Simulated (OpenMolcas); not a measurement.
**Sm³⁺ with 8 ligands (fluoride): CASSCF levels and susceptibility**

Which state of Sm³⁺ lies lowest among these ligands, how large is the field, and what χT follows?

Program: OpenMolcas 26.06. Level of theory: state-averaged CASSCF, spin-orbit coupling by RASSI with atomic mean-field integrals. These are calculated values, not measurements, unless marked.

### Step 1. The system

```
Species                           : Sm³⁺ (samarium, Z = 62, 59 electrons)
Basis                             : ANO-RCC-VDZP [7s6p4d2f1g], 180 functions with the ligands
Scalar Hamiltonian                : DKH2, point nucleus
Inactive shells                   : 1s 2s 2p 3s 3p 3d 4s 4p 4d 5s 5p of the metal, and all ligand shells
Active space                      : 5 electrons in 7 orbitals (4f)
Some configurations of this space : 4f⁵
Orbitals                          : optimised for the highest spin of each parity, averaged over all roots
```

The outer shells:

4f5
```
4f [↑ ][↑ ][↑ ][↑ ][↑ ][  ][  ]
```

Sm³⁺ is taken with 8 ligands (fluoride) in cube coordination (Oh) at 2.54 Å. A charge of +0.625 e stands 2.8 Å behind each ligand. Ligand basis ANO-RCC-VDZP. The distances are assumed, not relaxed.

```xyz
9

Sm    0.0000    0.0000    0.0000
F     1.4665    1.4665    1.4665
F     1.4665    1.4665   -1.4665
F     1.4665   -1.4665    1.4665
F     1.4665   -1.4665   -1.4665
F    -1.4665    1.4665    1.4665
F    -1.4665    1.4665   -1.4665
F    -1.4665   -1.4665    1.4665
F    -1.4665   -1.4665   -1.4665
```

The work runs as a chain of OpenMolcas steps in one folder; each step below is one input file. Labels, J, g values, rates, χT and fits are worked out afterwards by a script from the matrices that RASSI stores. The input lists half of the charges; inversion (Group=XYZ) makes the rest.

### Step 2. GATEWAY and SEWARD: basis and integrals

File a.inp:

```
&GATEWAY
Coord
9

Sm 0.0 0.0 0.0
F 1.466470 1.466470 1.466470
F 1.466470 1.466470 -1.466470
F 1.466470 -1.466470 1.466470
F 1.466470 -1.466470 -1.466470
F -1.466470 1.466470 1.466470
F -1.466470 1.466470 -1.466470
F -1.466470 -1.466470 1.466470
F -1.466470 -1.466470 -1.466470
Basis=Sm.ANO-RCC-VDZP,F.ANO-RCC-VDZP
Group=XYZ
NoMove
AngMom=0.0 0.0 0.0
AMFI
RICD
XField
4 Angstrom 0
3.083051 3.083051 3.083051 0.625000
3.083051 3.083051 -3.083051 0.625000
3.083051 -3.083051 3.083051 0.625000
3.083051 -3.083051 -3.083051 0.625000
&SEWARD
```

Launch:

```bash
$ OMP_NUM_THREADS=1 MOLCAS_MEM=2457 MOLCAS_PROJECT=a pymolcas a.inp > a.log
```

Standard output:

```text
Basis set label: SM.ANO-RCC...7S6P4D2F1G.

      Electronic valence basis set:
      ------------------
      Associated Effective Charge  62.000000 au
      Associated Actual Charge     62.000000 au
      Nuclear Model: Point charge

      Shell  nPrim  nBasis  Cartesian Spherical Contaminant
         s      25       7        X
         p      22       6        X
         d      15       4                 X
         f      11       2                 X
         g       4       1                 X
                  Relativistic Douglas-Kroll-Hess integrals:
                    - DKH order of Hamiltonian: 2
                    - DKH order of Properties : 0
                  Atomic mean-field integrals
```

### Step 3. CASSCF: sextets of odd parity, 21 roots

File a.inp:

```
&RASSCF
FileOrb=start.orb
Symmetry=2
Spin=6
nActEl=5 0 0
Inactive=35 32
Ras2=0 7
CIRoot=21 21 1
SDav=21
CIMx=300
Iter=150 100
PrWF=0.3
OrbListing=Nothing
MaxOrb=0
LevShft=1.0
>>> COPY $Project.JobIph JOB001
```

start.orb holds start orbitals that the driver prepared beforehand, or those of the step before.

Standard output, cut to the lines that bear on the results:

```text
[...]
      Number of active orbitals                  7
[...]
      Spin quantum number                      2.5
[...]
      Active orbitals                            0   7
[...]
      Number of CSFs                            21
      Number of root(s) required                21
[...]
      Convergence after 13 iterations
[...]
      Natural orbitals and occupation numbers for root  1
      sym 2:   0.297034   0.297034   1.000000   0.851483   0.851483   0.851483   0.851483
      Natural orbitals and occupation numbers for root  2
      sym 2:   0.851483   0.297034   0.851483   0.297034   0.851483   1.000000   0.851483
      Natural orbitals and occupation numbers for root  3
      sym 2:   0.851483   0.297034   0.851483   0.297034   0.851483   0.851483   1.000000
::    RASSCF root number  1 Total energy: -11216.76209705
::    RASSCF root number  2 Total energy: -11216.76209705
::    RASSCF root number  3 Total energy: -11216.76209705
[...]
::    RASSCF root number 18 Total energy: -11216.73009135
::    RASSCF root number 19 Total energy: -11216.61861148
::    RASSCF root number 20 Total energy: -11216.61861148
::    RASSCF root number 21 Total energy: -11216.61861148
```

### Step 4. CASSCF: quartets of odd parity, 162 roots

File a.inp:

```
&RASSCF
FileOrb=start.orb
Symmetry=2
Spin=4
nActEl=5 0 0
Inactive=35 32
Ras2=0 7
CIRoot=162 162 1
SDav=224
CIMx=300
Iter=150 100
PrWF=0.3
OrbListing=Nothing
MaxOrb=0
CIOnly
LevShft=1.0
>>> COPY $Project.JobIph JOB002
```

Standard output, cut to the lines that bear on the results:

```text
[...]
      Number of active orbitals                  7
[...]
      Spin quantum number                      1.5
[...]
      Active orbitals                            0   7
[...]
      Number of CSFs                           224
      Number of root(s) required               162
[...]
      Natural orbitals and occupation numbers for root  1
      sym 2:   0.756297   0.346300   0.794937   0.756297   0.756297   0.794937   0.794937
      Natural orbitals and occupation numbers for root  2
      sym 2:   0.658802   0.420036   0.804147   0.878837   0.841399   0.696291   0.700487
      Natural orbitals and occupation numbers for root  3
      sym 2:   0.832749   0.418380   0.697059   0.767169   0.810522   0.745072   0.729048
::    RASSCF root number  1 Total energy: -11216.66026365
::    RASSCF root number  2 Total energy: -11216.66015480
::    RASSCF root number  3 Total energy: -11216.66015480
[...]
::    RASSCF root number 27 Total energy: -11216.65805997
::    RASSCF root number 28 Total energy: -11216.65805997
::    RASSCF root number 29 Total energy: -11216.65804446
::    RASSCF root number 30 Total energy: -11216.65804446
```

CIOnly: the orbitals of an earlier block are kept, and only the CI is solved.

### Step 5. CASSCF: doublets of odd parity, 162 roots

File a.inp:

```
&RASSCF
FileOrb=start.orb
Symmetry=2
Spin=2
nActEl=5 0 0
Inactive=35 32
Ras2=0 7
CIRoot=162 162 1
SDav=490
CIMx=300
Iter=150 100
PrWF=0.3
OrbListing=Nothing
MaxOrb=0
CIOnly
LevShft=1.0
>>> COPY $Project.JobIph JOB003
```

Standard output, cut to the lines that bear on the results:

```text
[...]
      Number of active orbitals                  7
[...]
      Spin quantum number                      0.5
[...]
      Active orbitals                            0   7
[...]
      Number of CSFs                           490
      Number of root(s) required               162
[...]
      Natural orbitals and occupation numbers for root  1
      sym 2:   0.810530   0.426908   0.713834   0.810530   0.810529   0.713834   0.713834
      Natural orbitals and occupation numbers for root  2
      sym 2:   0.808277   0.432973   0.572844   1.051517   0.575263   0.764683   0.794442
      Natural orbitals and occupation numbers for root  3
      sym 2:   0.934253   0.416276   0.842858   0.648418   0.720854   0.690119   0.747221
::    RASSCF root number  1 Total energy: -11216.60921998
::    RASSCF root number  2 Total energy: -11216.60915201
::    RASSCF root number  3 Total energy: -11216.60915201
[...]
::    RASSCF root number 27 Total energy: -11216.60122026
::    RASSCF root number 28 Total energy: -11216.60102959
::    RASSCF root number 29 Total energy: -11216.60102959
::    RASSCF root number 30 Total energy: -11216.60088078
```

CIOnly: the orbitals of an earlier block are kept, and only the CI is solved.

### Step 6. State interaction with spin-orbit coupling

File a.inp:

```
&RASSI
NrOfJobIphs=3 21 108 40
1 2 3 4 5 6 7 8 9 10 11 12 13 14 15 16 17 18 19 20 21
1 2 3 4 5 6 7 8 9 10 11 12 13 14 15 16 17 18 19 20 21 22 23 24 25 26 27
28 29 30 31 32 33 34 35 36 37 38 39 40 41 42 43 44 45 46 47 48 49 50 51
52 53 54 55 56 57 58 59 60 61 62 63 64 65 66 67 68 69 70 71 72 73 74 75
76 77 78 79 80 81 82 83 84 85 86 87 88 89 90 91 92 93 94 95 96 97 98 99
100 101 102 103 104 105 106 107 108
1 2 3 4 5 6 7 8 9 10 11 12 13 14 15 16 17 18 19 20 21 22 23 24 25 26 27
28 29 30 31 32 33 34 35 36 37 38 39 40
IphNames
JOB001
JOB002
JOB003
EJob
SpinOrbit
DIPRint=1.0
SOCoupling=1000.0
Subsets=2
Property=9
'ANGMOM' 1 'ANGMOM' 2 'ANGMOM' 3 'MLTPL  1' 1 'MLTPL  1' 2 'MLTPL  1' 3
'AMFI' 1 'AMFI' 2 'AMFI' 3
SOProperty=3
'ANGMOM' 1 'ANGMOM' 2 'ANGMOM' 3
```

Launch:

```bash
$ OMP_NUM_THREADS=1 MOLCAS_MEM=2457 MOLCAS_PROJECT=a pymolcas a.inp > a.log
```

Standard output, cut to the lines that bear on the results:

```text
SPIN-FREE ENERGIES:
  (Shifted by EMIN (a.u.) =     -11216.7620970462)
 SF State       Relative EMIN(au)   Rel lowest level(eV)    D:o, cm**(-1)
     1             0.0000000000        0.0000000000              0.0000
     2             0.0000000000        0.0000000000              0.0000
     3             0.0000000000        0.0000000000              0.0000
     4             0.0007475604        0.0203421535            164.0705
     5             0.0007475604        0.0203421535            164.0705
     6             0.0007475604        0.0203421535            164.0705
     7             0.0017044517        0.0463804945            374.0839
     8             0.0017044517        0.0463804945            374.0839
     9             0.0017044517        0.0463804945            374.0839
    10             0.0017060287        0.0464234071            374.4300
[...]
Eigenvalues of complex Hamiltonian:
   -----------------------------------
  (Shifted by EMIN (a.u.) =     -11216.7620970462)
 SO State       Relative EMIN(au)   Rel lowest level(eV)    D:o, cm**(-1)
     1            -0.0197903347        0.0000000000              0.0000
     2            -0.0197903346        0.0000000016              0.0000
     3            -0.0197903347        0.0000000000              0.0000
     4            -0.0197903346        0.0000000016              0.0000
     5            -0.0194420665        0.0094768599             76.4360
     6            -0.0194420665        0.0094768599             76.4360
     7            -0.0150118755        0.1300284984           1048.7506
     8            -0.0150118755        0.1300284984           1048.7506
     9            -0.0149442570        0.1318684896           1063.5911
    10            -0.0149442570        0.1318684896           1063.5911
    11            -0.0144479372        0.1453740403           1172.5207
[...]
```

These steps took 2.1 min in all on 1 thread of Arm Neoverse V1, shared host.

Spin-free states, with their symmetry labels:

```csv
state,degeneracy,E (cm-1)
6T2,3,0
6T1,3,164
sextet,5,374
6T2,3,6896
6T1,3,6926
6A2,1,7024
4A2,1,22350
4T2,3,22374
4E,2,22386
4T2,3,22491
4T1,3,22533
4A1,1,22631
4T1,3,22659
4T1,3,22762
4E,2,22768
4A2,1,22780
4T2,3,22786
4T1,3,22833
4T2,3,22837
4A1,1,23015
4T1,3,23059
4T2,3,23132
4A2,1,23186
4T2,3,23763
```

With spin-orbit coupling:

| E (cm-1) | Degeneracy | Label | 2S+1 | g |
| --- | --- | --- | --- | --- |
| 0.0 | 4 | Γ8 | 6 |  |
| 76.4 | 2 | Γ7 | 6 | 0.93 0.93 0.93 |
| 1049 | 2 | Γ6 | 6 | 1.76 1.76 1.76 |
| 1064 | 2 | Γ7 | 6 | 2.92 2.92 2.92 |
| 1173 | 4 | Γ8 | 6 |  |
| 2347 | 2 | Γ6 | 6 | 3.75 3.75 3.75 |
| 2371 | 4 | Γ8 | 6 |  |
| 2464 | 4 | Γ8 | 6 |  |
| 3783 | 4 | Γ8 | 6 |  |
| 3854 | 2 | Γ6 | 6 | 4.45 4.45 4.45 |
| 3858 | 4 | Γ8 | 6 |  |
| 3916 | 2 | Γ7 | 6 | 4.30 4.30 4.30 |
| 5321 | 4 | Γ8 | 6 |  |
| 5335 | 2 | Γ7 | 6 | 3.59 3.59 3.59 |
| 5415 | 2 | Γ7 | 6 | 4.28 4.28 4.28 |
| 5417 | 4 | Γ8 | 6 |  |
| 5430 | 2 | Γ6 | 6 | 6.43 6.43 6.43 |
| 6848 | 4 | Γ8 | 6 |  |
| 6891 | 2 | Γ6 | 6 | 6.62 6.62 6.62 |
| 7043 | 4 | Γ8 | 6 |  |
| 7079 | 4 | Γ8 | 6 |  |
| 7087 | 2 | Γ7 | 6 | 7.58 7.58 7.58 |
| 8160 | 2 | Γ6 | 6 | 0.66 0.66 0.66 |
| 8451 | 4 | Γ8 | 6 |  |

The table of states holds 24 of 68 computed; the rest, higher up, is left out. Principal g values are given for doublets only; a zero marks a field direction without first-order Zeeman splitting.

Powder χT (cm³ K/mol): 0.05 at 2 K, 0.05 at 5 K, 0.06 at 10 K, 0.07 at 20 K, 0.11 at 50 K, 0.15 at 100 K, 0.19 at 150 K, 0.23 at 200 K, 0.27 at 250 K, 0.31 at 300 K.

The orbitals of the open shell are 100 to 100 % metal; the Mulliken charge of the metal is +2.61 e.

Stevens parameters of the J = 5/2 multiplet, 76 cm⁻¹ wide (cm⁻¹): B40 = -2.116e-01, B44 = -1.067e+00.

### Step 7. What came out

| quantity | value |
| --- | --- |
| method | CASSCF |
| spin-free ground state | 6T2, 3-fold in its orbital part |
| first state of the same spin within the active space | 6T1 at 164 cm⁻¹ |
| lowest level | 4-fold Γ8 |
| next level | 76.4 cm⁻¹ |
| χT at 300 K | 0.31 cm³ K/mol |
| effective moment at 300 K | 1.57 μB |

The spin-free ground state (6T2) is 3-fold and keeps the highest spin of the shell. The quartets, doublets rest on orbitals optimised for another spin in at least one step, which raises them against the optimised states. Not all states of the active space went into the spin-orbit step. High states of lower spin are left out of the spin-orbit mixing, and CASSCF puts spin-flip levels too high. Spin-orbit splittings of 6p shells come out too small at this level.
